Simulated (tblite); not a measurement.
# BSiNH4S (SMILES SB1N[SiH2]1) at GFN1-xTB

Aim: the energy change on altering one bond length of BSiNH4S at GFN1-xTB, from 2 runs. The job is set up through an ASE script.

Program for the calculation: tblite 0.8.0.

34 further runs of the same task are left out: 34 set aside as unsound or not needed.

**1. The system as given**

BSiNH4S has 8 atoms, charge 0, and is taken as a singlet. As SMILES, `SB1N[SiH2]1`. The coordinates come from a GFN2-xTB relaxation. This is one conformer, not always the lowest.

Bond lengths: S1–B2 1.792 Å, B2–N3 1.382 Å, B2–Si4 1.913 Å, N3–Si4 1.779 Å, S1–H5 1.330 Å, N3–H6 1.006 Å, Si4–H7 1.463 Å, Si4–H8 1.463 Å. Some angles: S1–B2–N3 134.5°, S1–B2–Si4 162.5°, N3–B2–Si4 63.0°, B2–N3–Si4 73.3°, B2–Si4–N3 43.8°, B2–S1–H5 97.5°, B2–N3–H6 140.9°, Si4–N3–H6 145.8°, B2–Si4–H7 124.9°, B2–Si4–H8 124.8°.

**2. Energy and gradient at GFN1-xTB**

job.py

```python
import json
import numpy as np
from ase import Atom, Atoms
from tblite.ase import TBLite
from ase.units import kcal, mol as mol_
from ase.units import Debye

system = Atoms([
    Atom("S", (0.111640, 2.391200, -0.603860)),
    Atom("B", (0.052400, 0.660210, -0.143690)),
    Atom("N", (0.733090, -0.123310, 0.768650)),
    Atom("Si", (-0.420750, -1.191290, -0.063710)),
    Atom("H", (-0.837550, 2.356930, -1.535130)),
    Atom("H", (1.454930, -0.060600, 1.466860)),
    Atom("H", (-1.372910, -1.770630, 0.883240)),
    Atom("H", (0.279140, -2.262520, -0.772370)),
])
start = system.get_positions()

system.calc = TBLite(method="GFN1-xTB", accuracy=0.1, spin_polarization=1.0, verbosity=0)
print(f"Energy: {system.get_potential_energy() / (kcal / mol_):.6f} kcal/mol")
print(f"Dipole: {np.linalg.norm(system.get_dipole_moment()) / Debye:.4f} D")
print("Charges:", np.round(system.get_charges(), 4))
print("Forces (eV/angstrom):")
for a, F in zip(system, system.get_forces()):
    print(f"{a.symbol:<2} {F[0]:11.6f} {F[1]:11.6f} {F[2]:11.6f}")
json.dump(dict(energy=system.get_potential_energy(), forces=system.get_forces().tolist(), dipole=system.get_dipole_moment().tolist(), charges=system.get_charges().tolist(),
               symbols=system.get_chemical_symbols(), start=start.tolist(), final=system.positions.tolist()), open("results.json", "w"))
```

Started as:

```sh
python job.py
```

The log of the run:

```text
Energy: -7744.658093 kcal/mol
Dipole: 0.8641 D
Charges: [-0.2132  0.2381 -0.4316  0.1974  0.1227  0.2168 -0.065  -0.0651]
Forces (eV/angstrom):
S     0.032419    0.029824    0.026728
B    -1.337401    1.429395   -1.760191
N     1.134318   -1.919203    1.697765
Si    0.027402   -0.161080    0.072166
H     0.126842   -0.030811    0.133460
H     0.080590    0.518013   -0.070684
H     0.110482    0.024368   -0.191302
H    -0.174653    0.109494    0.092059
```

It took 0.39 s on 1 thread of Intel Xeon at 2.70GHz, shared host.

**3. The distorted shape, same level**

xtb_job.py

```python
import json
import numpy as np
from ase import Atoms
from ase.units import Bohr
from tblite.ase import TBLite
from ase.units import kcal, mol as mol_
from ase.units import Debye

system = Atoms(["S", "B", "N", "Si", "H", "H", "H", "H"], positions=Bohr * np.array([
    [1.107848, 4.551094, -0.261183],
    [0.995901, 1.279997, 0.608412],
    [2.282218, -0.200642, 2.332485],
    [0.101777, -2.218831, 0.759553],
    [-1.582740, 4.453952, -2.900975],
    [3.646298, -0.082137, 3.651911],
    [-1.697545, -3.313625, 2.549029],
    [1.424377, -4.243163, -0.579621],
]))
start = system.get_positions()

system.calc = TBLite(
    method="GFN1-xTB",
    multiplicity=1,
    accuracy=0.1,
    spin_polarization=1.0,
    verbosity=0,
)
print(f"Potential energy: {system.get_potential_energy() / (kcal / mol_):.6f} kcal/mol")
print(f"Dipole: {np.linalg.norm(system.get_dipole_moment()) / Debye:.4f} D")
for a, q in zip(system, system.get_charges()):
    print(f"{a.symbol}{a.index + 1} {q:+.4f}")
print("Forces (eV/angstrom):")
for a, F in zip(system, system.get_forces()):
    print(f"{a.symbol:<2} {F[0]:11.6f} {F[1]:11.6f} {F[2]:11.6f}")
json.dump(dict(energy=system.get_potential_energy(), forces=system.get_forces().tolist(), dipole=system.get_dipole_moment().tolist(), charges=system.get_charges().tolist(),
               symbols=system.get_chemical_symbols(), start=start.tolist(), final=system.positions.tolist()), open("results.json", "w"))
```

Started as:

```sh
python xtb_job.py
```

The log of the run:

```text
Potential energy: -7692.784418 kcal/mol
Dipole: 1.4133 D
S1 -0.1471
B2 +0.2428
N3 -0.4307
Si4 +0.2173
H5 +0.0227
H6 +0.2188
H7 -0.0618
H8 -0.0619
Forces (eV/angstrom):
S    -2.684142   -0.410412   -2.536635
B    -1.268977    1.911865   -1.836805
N     1.089087   -2.116765    1.712303
Si    0.071987   -0.241094    0.140258
H     2.782758    0.129546    2.720546
H     0.072856    0.560528   -0.091342
H     0.106221    0.042022   -0.191262
H    -0.169790    0.124310    0.082937
```

Run time: 0.23 s. Hardware: 1 thread of Intel Xeon at 2.70GHz, shared host.

**4. What came out**

Level: GFN1-xTB.

| quantity | value |
| --- | --- |
| first shape: total energy | -12.34190 Eh |
| first shape: dipole moment | 0.86 D |
| first shape: largest force on an atom | 2.802 eV/Å |
| distorted shape: total energy | -12.25923 Eh |
| distorted shape: dipole moment | 1.41 D |
| distorted shape: largest force on an atom | 3.894 eV/Å |
| energy change with the S1–H5 bond stretched from 1.330 to 1.995 Å | 2.249 eV |

What this shows: With the S1–H5 bond stretched from 1.330 to 1.995 Å the energy rises by 2.25 eV (217 kJ/mol). The first shape isn't relaxed at this level, so the change isn't measured from a minimum. The largest force (first shape) is 2.80 eV/Å: the shape isn't a stationary point for this species at this level. Mulliken charges (first shape) run from -0.43 on N3 to +0.24 on B2.
